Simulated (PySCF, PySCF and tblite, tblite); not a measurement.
# C₇H₈O₂: conformers and averaged spectra, part 3 of 4

PySCF and tblite. Atoms count from 0. The steps go on from the part before.

## Step 9: Shieldings, conformer 3: KT2/pcSseg-1 in tetrahydrofuran

What the job is given:

```
{"job": {"xc": "KT2", "basis": "pcSseg-1", "solvent": "tetrahydrofuran", "kind": "nmr", "pop": false}, "charge": 0, "multiplicity": 1}
C      0.108059     1.904622    -1.262604
C      1.129316     1.292488    -0.675737
C      1.099219    -0.074929    -0.168006
C      2.218349    -0.753656     0.090494
C     -0.223679    -0.699920     0.057359
C     -0.590919    -1.875981    -0.428446
O     -1.033308     0.070819     0.900771
C     -2.329996     0.208553     0.680688
O     -2.976796    -0.228449    -0.222654
H      0.194555     2.911279    -1.634184
H     -0.846082     1.426686    -1.412421
H      2.081036     1.798364    -0.579101
H      3.188678    -0.315941    -0.070840
H      2.194866    -1.761837     0.465084
H     -1.558290    -2.303514    -0.235746
H      0.079240    -2.428230    -1.060987
H     -2.741246     0.841677     1.487639
```

Output:

```text
coarse grid: 14736 points
cycle   1  E = -428.6182865260  dE =  1.361e+00  |g| = 1.042e+00  |ddm| = 3.925e+00
cycle   2  E = -427.8960111607  dE =  7.223e-01  |g| = 2.093e+00  |ddm| = 2.158e+00
cycle   3  E = -428.7757566371  dE = -8.797e-01  |g| = 5.245e-01  |ddm| = 1.746e+00
cycle   4  E = -428.8304071469  dE = -5.465e-02  |g| = 1.491e-01  |ddm| = 4.502e-01
cycle   5  E = -428.8335108023  dE = -3.104e-03  |g| = 6.541e-02  |ddm| = 1.238e-01
cycle   6  E = -428.8343919845  dE = -8.812e-04  |g| = 1.916e-02  |ddm| = 5.636e-02
cycle   7  E = -428.8344746810  dE = -8.270e-05  |g| = 8.345e-03  |ddm| = 2.272e-02
cycle   8  E = -428.8344921563  dE = -1.748e-05  |g| = 1.621e-03  |ddm| = 8.556e-03
cycle   9  E = -428.8344926713  dE = -5.150e-07  |g| = 7.637e-04  |ddm| = 2.193e-03
final grid: 143848 points
cycle  10  E = -428.9135027496  dE = -2.900e-04  |g| = 1.411e-02  |ddm| = 6.946e-02
cycle  11  E = -428.9134599407  dE =  4.281e-05  |g| = 1.858e-02  |ddm| = 2.990e-02
cycle  12  E = -428.9135375264  dE = -7.759e-05  |g| = 8.145e-03  |ddm| = 2.232e-02
cycle  13  E = -428.9135528748  dE = -1.535e-05  |g| = 6.855e-04  |ddm| = 6.050e-03
cycle  14  E = -428.9135528994  dE = -2.461e-08  |g| = 6.338e-04  |ddm| = 1.025e-03
cycle  15  E = -428.9135529860  dE = -8.662e-08  |g| = 7.522e-05  |ddm| = 4.437e-04
cycle  16  E = -428.9135529871  dE = -1.108e-09  |g| = 3.289e-05  |ddm| = 9.015e-05
cycle  17  E = -428.9135529874  dE = -2.499e-10  |g| = 1.194e-05  |ddm| = 3.613e-05
converged SCF energy = -428.9135529874

GIAO shielding tensors (ppm)
atom      isotropic    diamagn.    paramagn.     s11        s22        s33       span
  0 C       68.635     258.128    -189.493    -26.638     67.343    165.200    191.838
  1 C       52.246     252.908    -200.663    -47.255     58.752    145.240    192.495
  2 C       42.178     259.572    -217.394    -50.524     38.973    138.085    188.609
  3 C       66.313     251.850    -185.537    -19.361     66.778    151.522    170.884
  4 C       33.554     257.982    -224.428    -64.415     63.323    101.754    166.169
  5 C       79.618     257.718    -178.101    -14.788     92.277    161.365    176.153
  6 O       68.152     405.104    -336.952    -79.860     94.673    189.642    269.502
  7 C       29.741     247.322    -217.581    -65.916     73.065     82.073    147.989
  8 O      -64.943     403.693    -468.636   -346.239   -147.187    298.597    644.836
  9 H       26.060      28.666      -2.606     24.301     25.429     28.451      4.150
 10 H       26.291      34.766      -8.475     23.676     25.858     29.339      5.663
 11 H       25.114      31.250      -6.136     23.479     24.541     27.323      3.843
 12 H       26.144      30.248      -4.104     23.989     25.131     29.313      5.324
 13 H       25.901      31.804      -5.904     22.928     24.981     29.793      6.865
 14 H       26.126      31.945      -5.819     22.886     25.074     30.419      7.533
 15 H       25.799      32.719      -6.920     22.647     25.549     29.200      6.553
 16 H       23.255      26.889      -3.633     18.862     23.348     27.556      8.695
```

It took 25 s on 1 thread of Intel Xeon Platinum 8488C, shared host; peak memory 0.79 GiB.

Key values: HOMO -5.97 eV, LUMO -2.04 eV; dipole 2.30 D.

## Step 10: Single-point energy, conformer 3: PBE0/def2-SVP in tetrahydrofuran

Changed since step 9:

```diff
@@ -1,2 +1,2 @@
-{"job": {"xc": "KT2", "basis": "pcSseg-1", "solvent": "tetrahydrofuran", "kind": "nmr", "pop": false}, "charge": 0, "multiplicity": 1}
+{"job": {"xc": "PBE0", "basis": "def2-SVP", "solvent": "tetrahydrofuran", "kind": "sp"}, "charge": 0, "multiplicity": 1}
 C      0.108059     1.904622    -1.262604
```

Output:

```text
coarse grid: 14736 points
cycle   1  E = -420.9206696546  dE =  1.458e+00  |g| = 8.608e-01  |ddm| = 4.553e+00
cycle   2  E = -420.6472262648  dE =  2.734e-01  |g| = 1.467e+00  |ddm| = 1.734e+00
cycle   3  E = -421.0606178170  dE = -4.134e-01  |g| = 2.362e-01  |ddm| = 1.213e+00
cycle   4  E = -421.0711116618  dE = -1.049e-02  |g| = 7.251e-02  |ddm| = 2.279e-01
cycle   5  E = -421.0719764826  dE = -8.648e-04  |g| = 2.028e-02  |ddm| = 5.843e-02
cycle   6  E = -421.0720682903  dE = -9.181e-05  |g| = 4.485e-03  |ddm| = 2.031e-02
cycle   7  E = -421.0720722820  dE = -3.992e-06  |g| = 2.060e-03  |ddm| = 5.598e-03
final grid: 143848 points
cycle   8  E = -421.1461574188  dE = -2.981e-05  |g| = 1.209e-02  |ddm| = 3.985e-02
cycle   9  E = -421.1461262534  dE =  3.117e-05  |g| = 1.779e-02  |ddm| = 2.262e-02
cycle  10  E = -421.1461874009  dE = -6.115e-05  |g| = 1.784e-03  |ddm| = 1.333e-02
cycle  11  E = -421.1461880953  dE = -6.945e-07  |g| = 4.219e-04  |ddm| = 1.737e-03
cycle  12  E = -421.1461881260  dE = -3.061e-08  |g| = 1.316e-04  |ddm| = 4.027e-04
cycle  13  E = -421.1461881291  dE = -3.184e-09  |g| = 4.511e-05  |ddm| = 1.454e-04
cycle  14  E = -421.1461881296  dE = -4.360e-10  |g| = 1.424e-05  |ddm| = 5.326e-05
converged SCF energy = -421.1461881296
```

Wall time 12 s (1 thread of Intel Xeon Platinum 8488C, shared host); peak memory 0.66 GiB.

This run: HOMO -6.90 eV, LUMO -1.01 eV; dipole 2.27 D.

## Step 11: Shieldings, conformer 4: KT2/pcSseg-1 in tetrahydrofuran

What the job is given:

```
{"job": {"xc": "KT2", "basis": "pcSseg-1", "solvent": "tetrahydrofuran", "kind": "nmr", "pop": false}, "charge": 0, "multiplicity": 1}
C     -1.446923    -1.786424    -0.632892
C     -1.794011    -0.555362    -0.279908
C     -0.873682     0.531108     0.045113
C     -1.268049     1.806293    -0.016667
C      0.514909     0.208647     0.431877
C      0.866161    -0.781801     1.240930
O      1.435358     1.133212    -0.081019
C      2.626135     0.754532    -0.513464
O      3.085039    -0.346676    -0.553674
H     -2.187728    -2.522937    -0.893289
H     -0.418313    -2.099766    -0.688998
H     -2.839154    -0.273681    -0.273680
H     -2.275445     2.069121    -0.290539
H     -0.593846     2.616335     0.198674
H      1.888911    -0.961023     1.518716
H      0.119026    -1.437527     1.648149
H      3.154614     1.657980    -0.869238
```

Output:

```text
coarse grid: 14736 points
cycle   1  E = -428.6162692274  dE =  1.362e+00  |g| = 1.041e+00  |ddm| = 3.936e+00
cycle   2  E = -427.8993369734  dE =  7.169e-01  |g| = 2.088e+00  |ddm| = 2.237e+00
cycle   3  E = -428.7754351081  dE = -8.761e-01  |g| = 5.168e-01  |ddm| = 1.812e+00
cycle   4  E = -428.8282246629  dE = -5.279e-02  |g| = 1.500e-01  |ddm| = 4.531e-01
cycle   5  E = -428.8314285149  dE = -3.204e-03  |g| = 6.245e-02  |ddm| = 1.189e-01
cycle   6  E = -428.8322416711  dE = -8.132e-04  |g| = 1.742e-02  |ddm| = 5.526e-02
cycle   7  E = -428.8323095479  dE = -6.788e-05  |g| = 8.077e-03  |ddm| = 2.196e-02
cycle   8  E = -428.8323268994  dE = -1.735e-05  |g| = 1.665e-03  |ddm| = 8.295e-03
cycle   9  E = -428.8323274230  dE = -5.236e-07  |g| = 9.096e-04  |ddm| = 2.341e-03
final grid: 143848 points
cycle  10  E = -428.9125980633  dE = -2.951e-04  |g| = 1.370e-02  |ddm| = 6.984e-02
cycle  11  E = -428.9125695770  dE =  2.849e-05  |g| = 1.672e-02  |ddm| = 2.809e-02
cycle  12  E = -428.9126342163  dE = -6.464e-05  |g| = 6.284e-03  |ddm| = 2.001e-02
cycle  13  E = -428.9126439017  dE = -9.685e-06  |g| = 7.049e-04  |ddm| = 5.066e-03
cycle  14  E = -428.9126439298  dE = -2.810e-08  |g| = 6.288e-04  |ddm| = 9.192e-04
cycle  15  E = -428.9126440107  dE = -8.094e-08  |g| = 8.565e-05  |ddm| = 4.279e-04
cycle  16  E = -428.9126440121  dE = -1.327e-09  |g| = 4.027e-05  |ddm| = 9.397e-05
cycle  17  E = -428.9126440124  dE = -3.593e-10  |g| = 1.138e-05  |ddm| = 3.913e-05
converged SCF energy = -428.9126440124

GIAO shielding tensors (ppm)
atom      isotropic    diamagn.    paramagn.     s11        s22        s33       span
  0 C       67.971     259.298    -191.327    -30.552     65.469    168.996    199.549
  1 C       50.333     253.911    -203.578    -51.826     59.066    143.759    195.585
  2 C       44.169     260.151    -215.982    -51.196     45.218    138.485    189.681
  3 C       70.677     251.542    -180.865    -16.187     66.861    161.357    177.543
  4 C       37.410     259.609    -222.199    -58.113     72.826     97.516    155.629
  5 C       78.866     258.731    -179.865    -12.792     83.626    165.765    178.556
  6 O       70.894     404.670    -333.776    -79.720    106.490    185.913    265.633
  7 C       31.222     245.244    -214.022    -64.694     71.315     87.044    151.738
  8 O      -64.997     404.080    -469.077   -345.523   -146.367    296.900    642.422
  9 H       25.984      28.679      -2.695     24.104     25.399     28.449      4.345
 10 H       25.556      34.990      -9.434     22.944     24.516     29.207      6.263
 11 H       24.930      31.143      -6.213     23.364     23.808     27.617      4.253
 12 H       26.066      30.421      -4.356     23.861     25.284     29.052      5.191
 13 H       25.870      31.748      -5.877     22.683     24.877     30.051      7.369
 14 H       25.824      32.002      -6.178     23.600     24.046     29.826      6.226
 15 H       25.838      33.670      -7.832     23.400     24.724     29.390      5.990
 16 H       23.264      25.691      -2.426     18.349     23.711     27.733      9.384
```

It took 25 s on 1 thread of Intel Xeon Platinum 8488C, shared host; peak memory 0.89 GiB.

In short: HOMO -5.78 eV, LUMO -2.06 eV; dipole 2.23 D.

## Step 12: Single-point energy, conformer 4: PBE0/def2-SVP in tetrahydrofuran

Changed since step 11:

```diff
@@ -1,2 +1,2 @@
-{"job": {"xc": "KT2", "basis": "pcSseg-1", "solvent": "tetrahydrofuran", "kind": "nmr", "pop": false}, "charge": 0, "multiplicity": 1}
+{"job": {"xc": "PBE0", "basis": "def2-SVP", "solvent": "tetrahydrofuran", "kind": "sp"}, "charge": 0, "multiplicity": 1}
 C     -1.446923    -1.786424    -0.632892
```

Output:

```text
coarse grid: 14736 points
cycle   1  E = -420.9186809568  dE =  1.460e+00  |g| = 8.600e-01  |ddm| = 4.537e+00
cycle   2  E = -420.6453124350  dE =  2.734e-01  |g| = 1.466e+00  |ddm| = 1.697e+00
cycle   3  E = -421.0588550607  dE = -4.135e-01  |g| = 2.333e-01  |ddm| = 1.181e+00
cycle   4  E = -421.0690191458  dE = -1.016e-02  |g| = 7.278e-02  |ddm| = 2.280e-01
cycle   5  E = -421.0698859489  dE = -8.668e-04  |g| = 2.010e-02  |ddm| = 5.890e-02
cycle   6  E = -421.0699775364  dE = -9.159e-05  |g| = 4.417e-03  |ddm| = 2.101e-02
cycle   7  E = -421.0699815441  dE = -4.008e-06  |g| = 1.913e-03  |ddm| = 5.698e-03
final grid: 143848 points
cycle   8  E = -421.1449965183  dE = -3.042e-05  |g| = 1.251e-02  |ddm| = 4.208e-02
cycle   9  E = -421.1449626258  dE =  3.389e-05  |g| = 1.839e-02  |ddm| = 2.372e-02
cycle  10  E = -421.1450289749  dE = -6.635e-05  |g| = 1.872e-03  |ddm| = 1.397e-02
cycle  11  E = -421.1450297239  dE = -7.489e-07  |g| = 4.652e-04  |ddm| = 1.722e-03
cycle  12  E = -421.1450297620  dE = -3.812e-08  |g| = 1.314e-04  |ddm| = 4.483e-04
cycle  13  E = -421.1450297654  dE = -3.392e-09  |g| = 4.052e-05  |ddm| = 1.459e-04
cycle  14  E = -421.1450297658  dE = -3.604e-10  |g| = 1.304e-05  |ddm| = 4.757e-05
converged SCF energy = -421.1450297658
```

Wall time 12 s (1 thread of Intel Xeon Platinum 8488C, shared host); peak memory 0.66 GiB.

This run: HOMO -6.69 eV, LUMO -1.05 eV; dipole 2.20 D.

## Step 13: Shieldings, conformer 5: KT2/pcSseg-1 in tetrahydrofuran

What the job is given:

```
{"job": {"xc": "KT2", "basis": "pcSseg-1", "solvent": "tetrahydrofuran", "kind": "nmr", "pop": false}, "charge": 0, "multiplicity": 1}
C      2.320702    -0.441007    -1.651760
C      1.198356     0.173418    -1.308711
C      0.652051     0.204352     0.052157
C      1.436955     0.258837     1.131758
C     -0.813710     0.194770     0.179724
C     -1.653587    -0.215947    -0.764964
O     -1.255022     0.690656     1.412663
C     -2.279474     0.154212     2.055419
O     -2.946647    -0.783855     1.740944
H      2.692148    -0.418593    -2.661807
H      2.903383    -1.001017    -0.939911
H      0.621323     0.703459    -2.054480
H      2.508342     0.287893     1.042527
H      1.031307     0.285423     2.127937
H     -2.718951    -0.211169    -0.624988
H     -1.282660    -0.597008    -1.698074
H     -2.421514     0.727606     2.990072
```

Output:

```text
coarse grid: 14736 points
cycle   1  E = -428.6179649260  dE =  1.362e+00  |g| = 1.043e+00  |ddm| = 3.966e+00
cycle   2  E = -427.8903020413  dE =  7.277e-01  |g| = 2.099e+00  |ddm| = 2.184e+00
cycle   3  E = -428.7785435780  dE = -8.882e-01  |g| = 5.129e-01  |ddm| = 1.757e+00
cycle   4  E = -428.8305844245  dE = -5.204e-02  |g| = 1.482e-01  |ddm| = 4.498e-01
cycle   5  E = -428.8336622362  dE = -3.078e-03  |g| = 6.222e-02  |ddm| = 1.191e-01
cycle   6  E = -428.8344720696  dE = -8.098e-04  |g| = 1.752e-02  |ddm| = 5.762e-02
cycle   7  E = -428.8345398096  dE = -6.774e-05  |g| = 8.324e-03  |ddm| = 2.211e-02
cycle   8  E = -428.8345587713  dE = -1.896e-05  |g| = 1.679e-03  |ddm| = 8.602e-03
cycle   9  E = -428.8345593648  dE = -5.935e-07  |g| = 7.893e-04  |ddm| = 2.297e-03
final grid: 143848 points
cycle  10  E = -428.9139422239  dE = -2.952e-04  |g| = 1.336e-02  |ddm| = 7.624e-02
cycle  11  E = -428.9139105235  dE =  3.170e-05  |g| = 1.688e-02  |ddm| = 2.767e-02
cycle  12  E = -428.9139752815  dE = -6.476e-05  |g| = 7.159e-03  |ddm| = 1.994e-02
cycle  13  E = -428.9139869648  dE = -1.168e-05  |g| = 6.314e-04  |ddm| = 5.335e-03
cycle  14  E = -428.9139869902  dE = -2.543e-08  |g| = 5.366e-04  |ddm| = 9.472e-04
cycle  15  E = -428.9139870591  dE = -6.889e-08  |g| = 9.045e-05  |ddm| = 4.369e-04
cycle  16  E = -428.9139870609  dE = -1.835e-09  |g| = 3.089e-05  |ddm| = 1.036e-04
cycle  17  E = -428.9139870611  dE = -2.208e-10  |g| = 1.121e-05  |ddm| = 3.509e-05
converged SCF energy = -428.9139870611

GIAO shielding tensors (ppm)
atom      isotropic    diamagn.    paramagn.     s11        s22        s33       span
  0 C       69.749     255.237    -185.488    -28.270     70.772    166.747    195.017
  1 C       52.445     254.731    -202.286    -53.326     58.992    151.670    204.996
  2 C       45.110     261.154    -216.044    -52.069     46.755    140.643    192.712
  3 C       75.560     253.638    -178.078    -10.550     66.147    171.084    181.634
  4 C       35.592     258.326    -222.734    -56.385     62.713    100.450    156.835
  5 C       82.667     260.100    -177.433     -4.972     87.175    165.799    170.771
  6 O       76.727     404.166    -327.439    -72.063    105.570    196.674    268.737
  7 C       30.650     244.064    -213.414    -64.945     71.871     85.025    149.970
  8 O      -65.612     402.965    -468.577   -348.154   -142.398    293.716    641.870
  9 H       26.142      28.491      -2.349     23.785     25.074     29.567      5.781
 10 H       25.632      32.734      -7.101     22.657     24.961     29.278      6.621
 11 H       25.057      32.556      -7.498     22.897     23.744     28.531      5.635
 12 H       25.817      31.639      -5.822     23.434     24.951     29.067      5.633
 13 H       25.981      33.043      -7.062     23.690     24.616     29.638      5.947
 14 H       25.927      31.862      -5.935     22.577     25.494     29.712      7.135
 15 H       25.981      34.172      -8.191     23.131     25.303     29.508      6.377
 16 H       23.199      25.268      -2.070     18.482     23.577     27.536      9.054
```

Wall time 25 s (1 thread of Intel Xeon Platinum 8488C, shared host); peak memory 0.8 GiB.

In short: HOMO -5.83 eV, LUMO -2.25 eV; dipole 2.27 D.

## Step 14: Single-point energy, conformer 5: PBE0/def2-SVP in tetrahydrofuran

Changed since step 13:

```diff
@@ -1,2 +1,2 @@
-{"job": {"xc": "KT2", "basis": "pcSseg-1", "solvent": "tetrahydrofuran", "kind": "nmr", "pop": false}, "charge": 0, "multiplicity": 1}
+{"job": {"xc": "PBE0", "basis": "def2-SVP", "solvent": "tetrahydrofuran", "kind": "sp"}, "charge": 0, "multiplicity": 1}
 C      2.320702    -0.441007    -1.651760
```

Output:

```text
coarse grid: 14736 points
cycle   1  E = -420.9210496682  dE =  1.460e+00  |g| = 8.609e-01  |ddm| = 4.567e+00
cycle   2  E = -420.6464960553  dE =  2.746e-01  |g| = 1.469e+00  |ddm| = 1.692e+00
cycle   3  E = -421.0617244949  dE = -4.152e-01  |g| = 2.306e-01  |ddm| = 1.171e+00
cycle   4  E = -421.0716382763  dE = -9.914e-03  |g| = 7.236e-02  |ddm| = 2.249e-01
cycle   5  E = -421.0724927919  dE = -8.545e-04  |g| = 2.001e-02  |ddm| = 5.756e-02
cycle   6  E = -421.0725837585  dE = -9.097e-05  |g| = 4.758e-03  |ddm| = 2.187e-02
cycle   7  E = -421.0725884878  dE = -4.729e-06  |g| = 1.986e-03  |ddm| = 5.993e-03
final grid: 143848 points
cycle   8  E = -421.1469837300  dE = -3.412e-05  |g| = 1.171e-02  |ddm| = 4.499e-02
cycle   9  E = -421.1469532532  dE =  3.048e-05  |g| = 1.722e-02  |ddm| = 2.345e-02
cycle  10  E = -421.1470130072  dE = -5.975e-05  |g| = 1.818e-03  |ddm| = 1.362e-02
cycle  11  E = -421.1470137402  dE = -7.330e-07  |g| = 4.257e-04  |ddm| = 1.701e-03
cycle  12  E = -421.1470137716  dE = -3.135e-08  |g| = 1.409e-04  |ddm| = 4.321e-04
cycle  13  E = -421.1470137753  dE = -3.795e-09  |g| = 4.332e-05  |ddm| = 1.542e-04
cycle  14  E = -421.1470137758  dE = -4.179e-10  |g| = 1.404e-05  |ddm| = 5.124e-05
converged SCF energy = -421.1470137758
```

Run time: 12 s. Hardware: 1 thread of Intel Xeon Platinum 8488C, shared host; peak memory 0.66 GiB.

In short: HOMO -6.75 eV, LUMO -1.24 eV; dipole 2.20 D.

## Step 15: Shieldings, conformer 6: KT2/pcSseg-1 in tetrahydrofuran

What the job is given:

```
{"job": {"xc": "KT2", "basis": "pcSseg-1", "solvent": "tetrahydrofuran", "kind": "nmr", "pop": false}, "charge": 0, "multiplicity": 1}
C     -1.678451    -0.809176    -2.032931
C     -1.243321    -0.079264    -1.016445
C     -0.024769    -0.362675    -0.252741
C      0.406247    -1.605300    -0.021206
C      0.707581     0.802952     0.263424
C      0.694103     2.013130    -0.282415
O      1.529604     0.591390     1.382974
C      0.971999     0.158432     2.503632
O     -0.186174    -0.039920     2.710638
H     -2.591420    -0.569815    -2.550429
H     -1.134173    -1.665520    -2.394374
H     -1.797836     0.791648    -0.694474
H     -0.139010    -2.461246    -0.376051
H      1.308274    -1.805302     0.532728
H      1.261016     2.821269     0.144137
H      0.136159     2.211343    -1.178133
H      1.773172     0.020084     3.251756
```

Output:

```text
coarse grid: 14736 points
cycle   1  E = -428.6163079626  dE =  1.361e+00  |g| = 1.048e+00  |ddm| = 3.951e+00
cycle   2  E = -427.8954555053  dE =  7.209e-01  |g| = 2.098e+00  |ddm| = 2.230e+00
cycle   3  E = -428.7802672717  dE = -8.848e-01  |g| = 5.042e-01  |ddm| = 1.772e+00
cycle   4  E = -428.8301987745  dE = -4.993e-02  |g| = 1.482e-01  |ddm| = 4.405e-01
cycle   5  E = -428.8333847810  dE = -3.186e-03  |g| = 5.784e-02  |ddm| = 1.159e-01
cycle   6  E = -428.8341105453  dE = -7.258e-04  |g| = 1.362e-02  |ddm| = 5.327e-02
cycle   7  E = -428.8341441294  dE = -3.358e-05  |g| = 7.780e-03  |ddm| = 1.776e-02
cycle   8  E = -428.8341601694  dE = -1.604e-05  |g| = 1.606e-03  |ddm| = 7.946e-03
cycle   9  E = -428.8341607532  dE = -5.839e-07  |g| = 6.974e-04  |ddm| = 2.246e-03
final grid: 143848 points
cycle  10  E = -428.9134704288  dE = -2.965e-04  |g| = 1.398e-02  |ddm| = 7.273e-02
cycle  11  E = -428.9134325494  dE =  3.788e-05  |g| = 1.808e-02  |ddm| = 2.959e-02
cycle  12  E = -428.9135059869  dE = -7.344e-05  |g| = 7.632e-03  |ddm| = 2.152e-02
cycle  13  E = -428.9135191272  dE = -1.314e-05  |g| = 6.615e-04  |ddm| = 5.563e-03
cycle  14  E = -428.9135191512  dE = -2.392e-08  |g| = 6.020e-04  |ddm| = 1.110e-03
cycle  15  E = -428.9135192325  dE = -8.136e-08  |g| = 9.480e-05  |ddm| = 4.687e-04
cycle  16  E = -428.9135192346  dE = -2.024e-09  |g| = 3.193e-05  |ddm| = 1.088e-04
cycle  17  E = -428.9135192348  dE = -2.353e-10  |g| = 7.892e-06  |ddm| = 3.159e-05
converged SCF energy = -428.9135192348

GIAO shielding tensors (ppm)
atom      isotropic    diamagn.    paramagn.     s11        s22        s33       span
  0 C       69.799     255.518    -185.719    -28.395     70.653    167.140    195.535
  1 C       51.492     255.365    -203.873    -53.243     58.801    148.918    202.161
  2 C       45.666     262.401    -216.734    -54.967     49.737    142.229    197.196
  3 C       74.075     254.960    -180.884    -13.588     65.067    170.747    184.336
  4 C       29.433     259.268    -229.835    -66.254     62.113     92.440    158.695
  5 C       83.068     256.887    -173.819     -2.392     89.671    161.925    164.317
  6 O       65.876     403.954    -338.078    -66.369    103.486    160.510    226.879
  7 C       30.413     246.153    -215.740    -63.369     73.225     81.384    144.753
  8 O      -88.271     405.823    -494.094   -351.985   -182.379    269.551    621.536
  9 H       26.141      28.839      -2.697     23.767     25.136     29.520      5.753
 10 H       25.622      32.615      -6.994     22.677     24.819     29.369      6.691
 11 H       25.048      33.371      -8.324     22.801     23.990     28.352      5.551
 12 H       25.791      32.530      -6.739     23.070     25.505     28.796      5.726
 13 H       26.328      33.173      -6.845     24.282     24.481     30.220      5.937
 14 H       26.240      29.656      -3.416     23.880     24.933     29.907      6.026
 15 H       26.330      32.790      -6.460     24.070     24.944     29.976      5.906
 16 H       23.445      25.727      -2.281     19.208     23.100     28.027      8.819
```

Wall time 25 s (1 thread of Intel Xeon Platinum 8488C, shared host); peak memory 0.8 GiB.

Key values: HOMO -5.82 eV, LUMO -2.26 eV; dipole 1.99 D.

(Part 3 of 4 ends here.)
